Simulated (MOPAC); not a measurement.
# CH4AlF2N (SMILES N[CH2][Al]([F])[F]): a chain of runs, part 4 of 4

MOPAC 23.2.5. The steps go on from the part before.

### Step 6. The triplet: a single-point energy at AM1 (COSMO dmso) (run 5)

The input, calc.mop:

```
AM1 TRIPLET DISP 1SCF UHF EPS=46.8 THREADS=1 AUX(PRECISION=6)
CH4AlF2N, AM1

N     -1.180230 +1    -0.203250 +1     0.809764 +1
C      0.238907 +1    -0.054184 +1     0.635460 +1
Al     0.847995 +1     0.237442 +1    -1.019291 +1
F     -0.066659 +1     0.378566 +1    -2.310991 +1
F      2.370998 +1     0.400427 +1    -1.440375 +1
H     -1.666628 +1     0.617333 +1     0.498743 +1
H     -1.524301 +1    -0.987642 +1     0.287121 +1
H      0.575720 +1     0.794712 +1     1.303464 +1
H      0.732304 +1    -0.983702 +1     1.050221 +1
```

Launch:

```sh
$ mopac calc.mop
```

calc.out, cut to the lines that bear on the results:

```text
MOPAC v23.2.5
AM1 CALCULATION RESULTS
[...]
           Empirical Formula: C H4 N Al F2  =     9 atoms
      MOLECULAR POINT GROUP   :   Cs
[...]
     SCF FIELD WAS ACHIEVED
[...]
                              SUM =       -132.23763 KCAL/MOL = FINAL HEAT OF FORMATION
          VAN DER WAALS AREA      =        115.36 SQUARE ANGSTROMS
          TOTAL ENERGY            =      -1411.97896 EV
          ELECTRONIC ENERGY       =      -1266.39962 EV
          CORE-CORE REPULSION     =       -145.57934 EV
          DIELECTRIC ENERGY       =         -0.53461 EV
          COSMO AREA              =        115.36 SQUARE ANGSTROMS
          COSMO VOLUME            =        103.58 CUBIC ANGSTROMS
          IONIZATION POTENTIAL    =          5.831721 EV
          ALPHA SOMO LUMO (EV)    =         -5.832  0.804
          BETA  SOMO LUMO (EV)    =        -11.437 -1.818
[...]
 DIPOLE           X         Y         Z       TOTAL
 POINT-CHG.    -4.822    -1.253     5.620     7.510
 HYBRID         0.326     0.273    -1.454     1.515
 SUM           -4.497    -0.979     4.166     6.207
[...]
                    (S**2)  =    2.007091
[...]
 * JOB ENDED NORMALLY *
[...]
```

It took 0.06 s on 1 thread of Intel Xeon Platinum 8375C at 2.90GHz (Ice Lake), shared host.

### Step 7. The triplet: a geometry optimisation at AM1 (COSMO dmso) (run 6)

The input, calc.mop:

```
AM1 CYCLES=200 EPS=46.8 GNORM=0.1 UHF EF TRIPLET AUX(PRECISION=6) THREADS=1
optimise of CH4AlF2N

N -1.180230 1 -0.203250 1 0.809764 1
C 0.238907 1 -0.054184 1 0.635460 1
Al 0.847995 1 0.237442 1 -1.019291 1
F -0.066659 1 0.378566 1 -2.310991 1
F 2.370998 1 0.400427 1 -1.440375 1
H -1.666628 1 0.617333 1 0.498743 1
H -1.524301 1 -0.987642 1 0.287121 1
H 0.575720 1 0.794712 1 1.303464 1
H 0.732304 1 -0.983702 1 1.050221 1
```

Launch:

```sh
$ mopac calc.mop
```

calc.out, cut to the lines that bear on the results:

```text
MOPAC v23.2.5
AM1 CALCULATION RESULTS
[...]
 *  GNORM      - EXIT WHEN GRADIENT NORM DROPS BELOW 0.100
[...]
           Empirical Formula: C H4 N Al F2  =     9 atoms
      MOLECULAR POINT GROUP   :   Cs
[...]
 CYCLE:     1 TIME:   0.012 TIME LEFT:  2.00D  GRAD.:   185.360 HEAT: -132.2373
[...]
 CYCLE:   185 TIME:   0.004 TIME LEFT:  2.00D  GRAD.:     0.103 HEAT: -179.8214
[...]
     SCF FIELD WAS ACHIEVED
[...]
          FINAL HEAT OF FORMATION =       -179.82139 KCAL/MOL =    -752.37269 KJ/MOL
          VAN DER WAALS AREA      =        122.32 SQUARE ANGSTROMS
          DIELECTRIC ENERGY       =         -0.47633 EV
          COSMO AREA              =        122.32 SQUARE ANGSTROMS
          COSMO VOLUME            =        111.20 CUBIC ANGSTROMS
          GRADIENT NORM           =          0.10252          =       0.03417 PER ATOM
          IONIZATION POTENTIAL    =          7.958859 EV
          ALPHA SOMO LUMO (EV)    =         -7.959  1.016
          BETA  SOMO LUMO (EV)    =        -12.088 -0.670
          NO. OF ALPHA ELECTRONS  =         16
          NO. OF BETA  ELECTRONS  =         14
          MOLECULAR WEIGHT        =         95.0276         POINT GROUP:  Cs
[...]
 * JOB ENDED NORMALLY *
[...]
```

Wall time 1.6 s (1 thread of Intel Xeon Platinum 8375C at 2.90GHz (Ice Lake), shared host).

The path in brief:

```csv
step,energy from the first frame kept (eV),largest force (eV/Å)
0,0.0000,6.1381
8,-1.5318,0.6666
16,-1.7438,0.6816
24,-1.9337,0.5909
32,-1.9913,0.1394
40,-2.0011,0.0693
48,-2.0052,0.0253
56,-2.0074,0.0728
64,-2.0234,0.0970
72,-2.0371,0.0907
80,-2.0489,0.1351
88,-2.0549,0.0677
96,-2.0594,0.0685
104,-2.0614,0.0257
112,-2.0622,0.0233
120,-2.0631,0.0030
128,-2.0634,0.0029
136,-2.0635,0.0078
144,-2.0635,0.0075
152,-2.0636,0.0148
160,-2.0635,0.0231
168,-2.0633,0.0159
176,-2.0635,0.0041
184,-2.0634,0.0031
```

After the run. Bond lengths: N1–C2 1.380 Å, Al3–F4 1.593 Å, Al3–F5 1.593 Å, N1–H6 1.004 Å, N1–H7 1.004 Å, C2–H8 1.095 Å, C2–H9 1.095 Å. Angles: F4–Al3–F5 110.5°, N1–C2–H8 119.4°, N1–C2–H9 119.4°, C2–N1–H6 115.0°, C2–N1–H7 115.0°, H8–C2–H9 121.2°, H6–N1–H7 111.8°.

### Step 8. Results

This closing draws on all 4 parts.

| quantity | value |
| --- | --- |
| run 1, AM1: dipole moment | 0.66 D |
| run 1, AM1: HOMO energy | -9.32 eV |
| run 1, AM1: LUMO energy | 0.56 eV |
| run 1, AM1: HOMO–LUMO gap | 9.89 eV |
| run 1, AM1: heat of formation | -208.2 kcal/mol |
| run 2, AM1: lowest harmonic wavenumber | 76 cm⁻¹ |
| run 2, AM1: highest harmonic wavenumber | 3465 cm⁻¹ |
| run 2, AM1: zero-point energy | 162.8 kJ/mol |
| run 3, AM1: total energy | -52.01040 Eh |
| run 4, INDO/S(10 orbitals): dipole moment | 1.54 D |
| run 4, INDO/S(10 orbitals): HOMO energy | -9.08 eV |
| run 4, INDO/S(10 orbitals): LUMO energy | 0.67 eV |
| run 4, INDO/S(10 orbitals): HOMO–LUMO gap | 9.75 eV |
| run 4, INDO/S(10 orbitals): lowest excitation energy within this active space | 5.18 eV |
| triplet, run 5: total energy | -51.88927 Eh |
| triplet, run 5: dipole moment | 6.21 D |
| triplet, run 5: HOMO energy (over α and β) | -5.83 eV |
| triplet, run 5: LUMO energy (over α and β) | -1.82 eV |
| triplet, run 5: heat of formation | -132.2 kcal/mol |
| triplet, run 5: ⟨S²⟩ | 2.007 |
| triplet, run 6: dipole moment | 5.39 D |
| triplet, run 6: HOMO energy (over α and β) | -7.96 eV |
| triplet, run 6: LUMO energy (over α and β) | -0.67 eV |
| triplet, run 6: heat of formation | -179.8 kcal/mol |
| triplet, run 6: ⟨S²⟩ | 2.013 |
| vertical energy of the triplet above the singlet | 3.296 eV |
| adiabatic energy of the triplet above the singlet (no zero-point term) | 1.233 eV |

In words: At this shape the triplet lies 3.30 eV (318 kJ/mol) above the singlet. The adiabatic energy of the triplet above the singlet (no zero-point term) is 1.23 eV (28 kcal/mol). The second species lost a bond as it relaxed, so this leads to another structure. The optimisation (run 1, AM1) took 37 steps and changed the energy by -1.101 eV. All 21 modes (run 2, AM1) are real, so the shape is a minimum at this level. The brightest of the 7 transitions from the ground state lies at 9.70 eV (128 nm, f = 0.130); the lowest, at 5.18 eV, has f = 0.044.
